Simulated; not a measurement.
# C₂H₂F₃I with the probe Na+: a probe moved round a molecule

How does the energy of C₂H₂F₃I (SMILES FC(F)C(F)I) with the probe Na+ change over two coordinates at once? A grid of runs gives the map.

The runs use an electronic-structure code; RKS PBE-D4/def2-SVP.

**1. The starting structure**

SMILES `FC(F)C(F)I`, 8 atoms, charge 0, spin multiplicity 1.

Atoms are counted from 1 here; the program's logs count them from 0.

Bond lengths: F1–C2 1.357 Å, C2–F3 1.365 Å, C2–C4 1.532 Å, C2–H7 1.114 Å, C4–F5 1.357 Å, C4–I6 2.195 Å, C4–H8 1.110 Å. Angles: F1–C2–F3 108.4°, F1–C2–C4 109.9°, F1–C2–H7 110.0°, F3–C2–C4 107.4°, F3–C2–H7 109.0°, C4–C2–H7 112.0°, C2–C4–F5 109.2°, C2–C4–I6 110.4°, C2–C4–H8 110.5°, F5–C4–I6 110.2°, F5–C4–H8 110.7°, I6–C4–H8 105.8°.

As a file:

```xyz
8

F     0.17899   -0.78567    1.57576
C     0.63187   -0.30752    0.38908
F     1.22698   -1.33164   -0.28901
C    -0.54626    0.18154   -0.45967
F    -0.08150    0.62479   -1.65452
I    -1.62086    1.78914    0.57798
H     1.38251    0.49677    0.56390
H    -1.28684   -0.63292   -0.60341
```

This geometry comes from a loose relaxation at PBE in a small basis, which is not shown.

**2. Geometry optimisation**

Contents of input.yaml:

```yaml
crystal:
  periodic: [false, false, false]
  atoms:
    - { symbol: F, position_ang: [0.178993, -0.785671, 1.575755] }
    - { symbol: C, position_ang: [0.631875, -0.307518, 0.38908] }
    - { symbol: F, position_ang: [1.22698, -1.331642, -0.28901] }
    - { symbol: C, position_ang: [-0.546256, 0.181544, -0.459668] }
    - { symbol: F, position_ang: [-0.081499, 0.624793, -1.654521] }
    - { symbol: I, position_ang: [-1.620863, 1.789142, 0.57798] }
    - { symbol: H, position_ang: [1.382514, 0.496769, 0.563897] }
    - { symbol: H, position_ang: [-1.286844, -0.632916, -0.603412] }
basis:
  gaussian: { orbitals: def2-SVP }
hamiltonian:
  xc: pbe
  dispersion: d4
output:
  forces: true
relax:
  f_tol: 0.003
  max_steps: 120
```

The run is started by

```console
> dft run input.yaml --threads 1 --pin off --max-ram 2560MiB --backend cpu --events-out ev --progress --plain --runs-dir out
```

Standard output:

```text
Warning: RAYON_NUM_THREADS=1 ignored (pool sized by the plan → 1); use --threads N
The last accepted step is kept in <dir> (removed where the run ends without a failure and the disk answers)
Engine: dft, aarch64-unknown-linux-gnu
Functional definition: PBE
  parameter kappa = 0.804
  parameter beta = 0.06672455060314922
  exchange = pbe_x(kappa = kappa, mu = beta*pi^2/3)
  correlation = pbe_c(beta = beta)
1192 factors; their error is unknown
mean field evaluation 1: about -18336.4989 eV, gradient 3.6e1 eV
mean field evaluation 2: about -18332.2679 eV, gradient 5.4e1 eV
mean field evaluation 4: about -18339.1293 eV, gradient 3.7e0 eV
mean field evaluation 8: about -18339.1577 eV, gradient 1.3e-1 eV
mean field evaluation 16: about -18339.0942 eV, gradient 3.3e-4 eV
mean field -18339.09423695 eV, -673.9492825235 hartree, gradient 2.0e-5 eV, S^2 0.000000; 0 other end points of the search recorded, 0 dependent functions left out
the calculation of the forces begins
reference -18339.09426124 eV, -673.9492834161 hartree; 33, 33 occupied and 73, 73 virtual orbitals, 1192 factors
relax step   1: F+E_penalty+E_count = -18339.27570130 eV  Δ(F+E_penalty+E_count) = +0.000e0 eV  max|allowed force component| = 1.177e-2 eV/Å  Δτ_max = 0.0000 Å  (28 SCF iters, accepted)
these checks for a lower state are left out or cut short: starts, cluster_reference, orbital_swaps, neighbouring_geometries, increment
1192 factors; their error is unknown
mean field -18339.09426669 eV, -673.9492836161 hartree, gradient 2.1e-5 eV, S^2 0.000000; 0 other end points of the search recorded, 0 dependent functions left out
the calculation of the forces begins
reference -18339.09429098 eV, -673.9492845088 hartree; 33, 33 occupied and 73, 73 virtual orbitals, 1192 factors
relax step   2: F+E_penalty+E_count = -18339.27574721 eV  Δ(F+E_penalty+E_count) = -4.591e-5 eV  max|allowed force component| = 7.453e-3 eV/Å  Δτ_max = 0.0031 Å  (33 SCF iters, accepted)
these checks for a lower state are left out or cut short: starts, cluster_reference, orbital_swaps, neighbouring_geometries, increment
1192 factors; their error is unknown
mean field evaluation 32: about -18339.0943 eV, gradient 9.3e-6 eV
mean field -18339.09427119 eV, -673.9492837816 hartree, gradient 9.3e-6 eV, S^2 0.000000; 0 other end points of the search recorded, 0 dependent functions left out
the calculation of the forces begins
reference -18339.09429548 eV, -673.9492846742 hartree; 33, 33 occupied and 73, 73 virtual orbitals, 1192 factors
relax step   3: F+E_penalty+E_count = -18339.27576262 eV  Δ(F+E_penalty+E_count) = -1.541e-5 eV  max|allowed force component| = 4.406e-3 eV/Å  Δτ_max = 0.0014 Å  (22 SCF iters, accepted)
these checks for a lower state are left out or cut short: starts, cluster_reference, orbital_swaps, neighbouring_geometries, increment
1192 factors; their error is unknown
mean field -18339.09428225 eV, -673.9492841882 hartree, gradient 2.1e-5 eV, S^2 0.000000; 0 other end points of the search recorded, 0 dependent functions left out
the calculation of the forces begins
reference -18339.09430654 eV, -673.9492850808 hartree; 33, 33 occupied and 73, 73 virtual orbitals, 1192 factors
relax step   4: F+E_penalty+E_count = -18339.27577569 eV  Δ(F+E_penalty+E_count) = -1.308e-5 eV  max|allowed force component| = 5.523e-3 eV/Å  Δτ_max = 0.0024 Å  (32 SCF iters, accepted)
these checks for a lower state are left out or cut short: starts, cluster_reference, orbital_swaps, neighbouring_geometries, increment
1192 factors; their error is unknown
mean field -18339.09429281 eV, -673.9492845763 hartree, gradient 2.2e-5 eV, S^2 0.000000; 0 other end points of the search recorded, 0 dependent functions left out
the calculation of the forces begins
reference -18339.09431711 eV, -673.9492854690 hartree; 33, 33 occupied and 73, 73 virtual orbitals, 1192 factors
relax step   5: F+E_penalty+E_count = -18339.27577782 eV  Δ(F+E_penalty+E_count) = -2.126e-6 eV  max|allowed force component| = 1.357e-2 eV/Å  Δτ_max = 0.0023 Å  (22 SCF iters, accepted)
these checks for a lower state are left out or cut short: starts, cluster_reference, orbital_swaps, neighbouring_geometries, increment
1192 factors; their error is unknown
mean field -18339.09430402 eV, -673.9492849883 hartree, gradient 7.5e-6 eV, S^2 0.000000; 0 other end points of the search recorded, 0 dependent functions left out
the calculation of the forces begins
reference -18339.09432831 eV, -673.9492858809 hartree; 33, 33 occupied and 73, 73 virtual orbitals, 1192 factors
relax step   6: F+E_penalty+E_count = -18339.27578520 eV  Δ(F+E_penalty+E_count) = -7.384e-6 eV  max|allowed force component| = 5.090e-3 eV/Å  Δτ_max = 0.0011 Å  (22 SCF iters, accepted)
these checks for a lower state are left out or cut short: starts, cluster_reference, orbital_swaps, neighbouring_geometries, increment
1192 factors; their error is unknown
mean field -18339.09430193 eV, -673.9492849114 hartree, gradient 4.0e-5 eV, S^2 0.000000; 0 other end points of the search recorded, 0 dependent functions left out
the calculation of the forces begins
reference -18339.09432622 eV, -673.9492858040 hartree; 33, 33 occupied and 73, 73 virtual orbitals, 1192 factors
relax step   7: F+E_penalty+E_count = -18339.27578586 eV  Δ(F+E_penalty+E_count) = -6.540e-7 eV  max|allowed force component| = 4.455e-4 eV/Å  Δτ_max = 0.0003 Å  (19 SCF iters, accepted)
1192 factors; their error is unknown
mean field evaluation 64: about -18339.1552 eV, gradient 1.1e-1 eV
mean field -18339.09430193 eV, -673.9492849114 hartree, gradient 4.0e-5 eV, S^2 0.000000; 1 other end points of the search recorded, 0 dependent functions left out
the calculation of the forces begins
reference -18339.09432622 eV, -673.9492858040 hartree; 33, 33 occupied and 73, 73 virtual orbitals, 1192 factors
Total energy: -18339.27581015 eV, -673.9559552153 hartree
Atom 0 at     0.176355    -0.792219     1.571790 Å, force    -0.000251     0.000149    -0.000056 eV/Å
Atom 1 at     0.632265    -0.307341     0.388790 Å, force     0.000061    -0.000008    -0.000009 eV/Å
Atom 2 at     1.232004    -1.325949    -0.293006 Å, force     0.000384    -0.000445    -0.000115 eV/Å
Atom 3 at    -0.546614     0.181415    -0.458762 Å, force    -0.000329     0.000285    -0.000096 eV/Å
Atom 4 at    -0.083522     0.619210    -1.656032 Å, force     0.000003    -0.000073    -0.000117 eV/Å
Atom 5 at    -1.616813     1.792972     0.574238 Å, force     0.000036    -0.000076     0.000164 eV/Å
Atom 6 at     1.380112     0.498469     0.570123 Å, force     0.000015     0.000153     0.000112 eV/Å
Atom 7 at    -1.288886    -0.632056    -0.597040 Å, force     0.000081     0.000017     0.000117 eV/Å
Dipole moment:    -0.017183     0.037566     0.020103 e Å
```

Wall time 31 s (1 thread of Arm Neoverse V1, shared host); peak memory 0.14 GiB.

Step by step:

```
step  energy from step 1 (eV)  largest force component (eV/Å)
   1                   0.0000                          0.0118
   2                   0.0000                          0.0075
   3                  -0.0001                          0.0044
   4                  -0.0001                          0.0055
   5                  -0.0001                          0.0136
   6                  -0.0001                          0.0051
   7                  -0.0001                          0.0004
```

Bond lengths before and after, largest changes first:

```
 bond  before (Å)  after (Å)  change (Å)
C4–I6       2.195      2.193      -0.001
C4–H8       1.110      1.110      -0.000
C2–H7       1.114      1.114      +0.000
C2–F3       1.365      1.365      -0.000
C4–F5       1.357      1.356      -0.000
F1–C2       1.357      1.357      +0.000
C2–C4       1.532      1.532      -0.000
```

**3. Setting up the map**

The probe is moved over the molecule's main plane (x and y are the axes of that plane, centred on the molecule).

First coordinate, x of the probe's Na atom: 11 values from −5.70 Å. Second coordinate, y of the probe's Na atom: 9 values from −4.56 Å.

Nothing else is relaxed (molecule and probe rigid). Energies count from molecule and probe far apart, each relaxed in its own basis (no counterpoise correction). Points are written as (first, second).

The probe Na+ moves over a plane: the molecule's main plane. The molecule is turned into the frame of its main axes, as the inputs below show.

Of the runs on the grid, 2 are shown in the steps below; the others differ only in the two coordinates.

**4. Grid point (−5.70 Å, −1.14 Å)**

Contents of input.yaml:

```yaml
crystal:
  periodic: [false, false, false]
  atoms:
    - { symbol: F, position_ang: [0.939394, 1.491303, 0.123175] }
    - { symbol: C, position_ang: [0.728579, 0.229186, -0.329667] }
    - { symbol: F, position_ang: [1.801285, -0.539177, 0.018204] }
    - { symbol: C, position_ang: [-0.505148, -0.366945, 0.355554] }
    - { symbol: F, position_ang: [-0.677631, -1.643465, -0.06909] }
    - { symbol: I, position_ang: [-2.286479, 0.829098, -0.098177] }
    - { symbol: H, position_ang: [0.629724, 0.234145, -1.439482] }
    - { symbol: H, position_ang: [-0.39175, -0.330773, 1.459028] }
    - { symbol: Na, position_ang: [-5.7, -1.14, 0.0] }
total_charge: 1
basis:
  gaussian: { orbitals: def2-SVP }
hamiltonian:
  xc: pbe
  dispersion: d4
output:
  forces: true
```

The run is started by

```console
> dft run input.yaml --threads 1 --pin off --max-ram 2560MiB --backend cpu --events-out ev --progress --plain --runs-dir out
```

Standard output:

```text
Warning: RAYON_NUM_THREADS=1 ignored (pool sized by the plan → 1); use --threads N
[... 6 set-up lines as earlier in the session ...]
1367 factors; their error is unknown
mean field evaluation 1: about -22732.1957 eV, gradient 7.6e1 eV
mean field evaluation 2: about -22551.9153 eV, gradient 2.3e2 eV
mean field evaluation 4: about -22743.7629 eV, gradient 2.7e1 eV
mean field evaluation 8: about -22745.2091 eV, gradient 1.6e-1 eV
mean field evaluation 16: about -22745.1096 eV, gradient 2.4e-3 eV
mean field -22745.10955695 eV, -835.8673590290 hartree, gradient 2.5e-5 eV, S^2 0.000000; 0 other end points of the search recorded, 0 dependent functions left out
the calculation of the forces begins
reference -22745.10962004 eV, -835.8673613473 hartree; 38, 38 occupied and 83, 83 virtual orbitals, 1367 factors
Total energy: -22745.35210495 eV, -835.8762725036 hartree
Atom 0 at     0.939394     1.491303     0.123175 Å, force    -0.186451    -0.096567    -0.013561 eV/Å
Atom 1 at     0.728579     0.229186    -0.329667 Å, force     0.501908     0.180413    -0.160291 eV/Å
Atom 2 at     1.801285    -0.539177     0.018204 Å, force    -0.376888     0.071706    -0.003435 eV/Å
Atom 3 at    -0.505148    -0.366945     0.355554 Å, force     0.302586    -0.592816     0.168496 eV/Å
Atom 4 at    -0.677631    -1.643465    -0.069090 Å, force    -0.090999     0.178961     0.053471 eV/Å
Atom 5 at    -2.286479     0.829098    -0.098177 Å, force    -0.366749     0.150620    -0.058978 eV/Å
Atom 6 at     0.629724     0.234145    -1.439482 Å, force     0.000252    -0.006633    -0.007315 eV/Å
Atom 7 at    -0.391750    -0.330773     1.459028 Å, force    -0.067444     0.023657     0.019940 eV/Å
Atom 8 at    -5.700000    -1.140000     0.000000 Å, force     0.283785     0.090660     0.001675 eV/Å
Dipole moment:    -3.635098    -1.226369     0.028461 e Å
```

It took 6.4 s on 1 thread of Arm Neoverse V1, shared host; peak memory 0.17 GiB.

Energy on the map's scale: −9.3 kcal/mol.

**5. Point (0.00 Å, 3.42 Å)**

Edit input.yaml of step 4 so:

```diff
@@ -11,3 +11,3 @@
     - { symbol: H, position_ang: [-0.39175, -0.330773, 1.459028] }
-    - { symbol: Na, position_ang: [-5.7, -1.14, 0.0] }
+    - { symbol: Na, position_ang: [0.0, 3.42, 0.0] }
 total_charge: 1
```

The run is started by

```console
> dft run input.yaml --threads 1 --pin off --max-ram 2560MiB --backend cpu --events-out ev --progress --plain --runs-dir out
```

Standard output:

```text
Warning: RAYON_NUM_THREADS=1 ignored (pool sized by the plan → 1); use --threads N
[... 6 set-up lines as earlier in the session ...]
1367 factors; their error is unknown
mean field evaluation 1: about -22733.3784 eV, gradient 7.6e1 eV
mean field evaluation 2: about -22637.1481 eV, gradient 1.9e2 eV
mean field evaluation 4: about -22745.4313 eV, gradient 1.1e1 eV
mean field evaluation 8: about -22745.7067 eV, gradient 1.8e-1 eV
mean field evaluation 16: about -22745.6094 eV, gradient 1.8e-3 eV
mean field -22745.60937901 eV, -835.8857271508 hartree, gradient 1.8e-5 eV, S^2 0.000000; 0 other end points of the search recorded, 0 dependent functions left out
the calculation of the forces begins
reference -22745.60942932 eV, -835.8857289996 hartree; 38, 38 occupied and 83, 83 virtual orbitals, 1367 factors
Total energy: -22745.82781237 eV, -835.8937544288 hartree
Atom 0 at     0.939394     1.491303     0.123175 Å, force     0.397963     1.199357     0.451065 eV/Å
Atom 1 at     0.728579     0.229186    -0.329667 Å, force     0.208606    -2.315966    -0.549653 eV/Å
Atom 2 at     1.801285    -0.539177     0.018204 Å, force    -0.482314     0.604495    -0.102768 eV/Å
Atom 3 at    -0.505148    -0.366945     0.355554 Å, force     0.078561    -0.540817     0.091411 eV/Å
Atom 4 at    -0.677631    -1.643465    -0.069090 Å, force     0.057300     0.554104     0.075273 eV/Å
Atom 5 at    -2.286479     0.829098    -0.098177 Å, force    -0.048686     0.251715    -0.059404 eV/Å
Atom 6 at     0.629724     0.234145    -1.439482 Å, force     0.055099     0.110798     0.035972 eV/Å
Atom 7 at    -0.391750    -0.330773     1.459028 Å, force    -0.025534    -0.038310     0.040308 eV/Å
Atom 8 at     0.000000     3.420000     0.000000 Å, force    -0.240995     0.174623     0.017796 eV/Å
Dipole moment:     0.756362     2.096509     0.005553 e Å
```

Run time: 7.8 s. Hardware: 1 thread of Arm Neoverse V1, shared host; peak memory 0.16 GiB.

That is −20.3 kcal/mol from the zero.

**6. All points together**

67 points were computed, and 32 have no value (skipped by design, atoms too close, or no result). Energies in kcal/mol, from molecule and probe far apart, each relaxed in its own basis (no counterpoise correction):

```tsv
y of the probe's Na atom (Å) ↓, x of the probe's Na atom (Å) →	−5.70	−4.56	−3.42	−2.28	−1.14	0.00	1.14	2.28	3.42	4.56	5.70
4.56	−1.3	−3.5	−7.1	−10.5	−12.5	−12.5	−11.0	−8.0	−4.7	−2.4	−1.3
3.42	−2.7	−5.5	−6.6	−5.7	−17.2	−20.3	−13.8	−15.4	−9.8	−4.4	−2.0
2.28	−4.7	−1.1	–	–	–	–	–	–	−14.9	−7.4	−2.9
1.14	−6.9	–	–	–	–	–	–	–	−16.9	−10.7	−4.1
0.00	−9.4	–	–	–	–	–	–	–	–	−12.9	−4.9
−1.14	−9.3	−14.4	–	–	–	–	–	–	–	−12.2	−4.6
−2.28	−6.2	−12.5	−17.9	–	–	–	0.1	–	−16.0	−8.4	−3.4
−3.42	−3.4	−6.6	−11.9	−16.6	−8.8	−12.6	−18.2	−14.6	−8.8	−4.4	−2.1
−4.56	−1.8	−3.1	−5.4	−8.6	−11.1	−11.1	−8.9	−6.0	−3.6	−2.1	−1.3
```

The largest force on an atom (eV/Å) at each point:

```
y of the probe's Na atom (Å) ↓, x of the probe's Na atom (Å) →  −5.70  −4.56  −3.42  −2.28  −1.14  0.00  1.14  2.28  3.42  4.56  5.70
                                                          4.56   0.61   0.79   0.92   0.88   0.84  1.27  1.49  1.30  0.92  0.61  0.42
                                                          3.42   0.85   1.22   1.45   1.84   1.36  2.39  2.93  2.35  1.42  0.80  0.51
                                                          2.28   1.12   1.63      –      –      –     –     –     –  1.89  0.99  0.60
                                                          1.14   1.24      –      –      –      –     –     –     –  2.40  1.28  0.74
                                                          0.00   1.06      –      –      –      –     –     –     –     –  1.72  0.90
                                                         −1.14   0.69   0.83      –      –      –     –     –     –     –  1.80  0.93
                                                         −2.28   0.44   0.56   0.93      –      –     –  4.17     –  2.39  1.41  0.81
                                                         −3.42   0.33   0.41   0.92   1.94   2.89  2.88  1.97  1.60  1.36  0.94  0.63
                                                         −4.56   0.25   0.36   0.68   1.17   1.56  1.57  1.22  0.82  0.75  0.61  0.47
```

**7. Summary of results**

| quantity | value |
| --- | --- |
| lowest point | (0.00 Å, 3.42 Å) [nearest 1 F at 2.15 Å], −20.3 kcal/mol |
| highest computed point (blank points may lie higher) | (1.14 Å, −2.28 Å), 20.4 kcal/mol above the lowest |
| largest force on an atom (eV/Å) | 0.25 at (−5.70 Å, −4.56 Å) to 4.17 at (1.14 Å, −2.28 Å); 2.39 at the lowest point |
| time for the whole task | 11 min on 1 thread, shared host |

In words: The lowest computed point is at (0.00 Å, 3.42 Å) [nearest 1 F at 2.15 Å], −20.3 kcal/mol from molecule and probe far apart, each relaxed in its own basis (no counterpoise correction). The grid is coarse, so the true minimum lies between grid points and may sit elsewhere than the lowest one. The highest computed point, (1.14 Å, −2.28 Å) [nearest 2 F at 1.89 Å], lies 20.4 kcal/mol above the lowest. Between some neighbouring points the energy changes steeply; a change of electronic state there was not ruled out. Without a counterpoise correction the wells come out somewhat too deep.
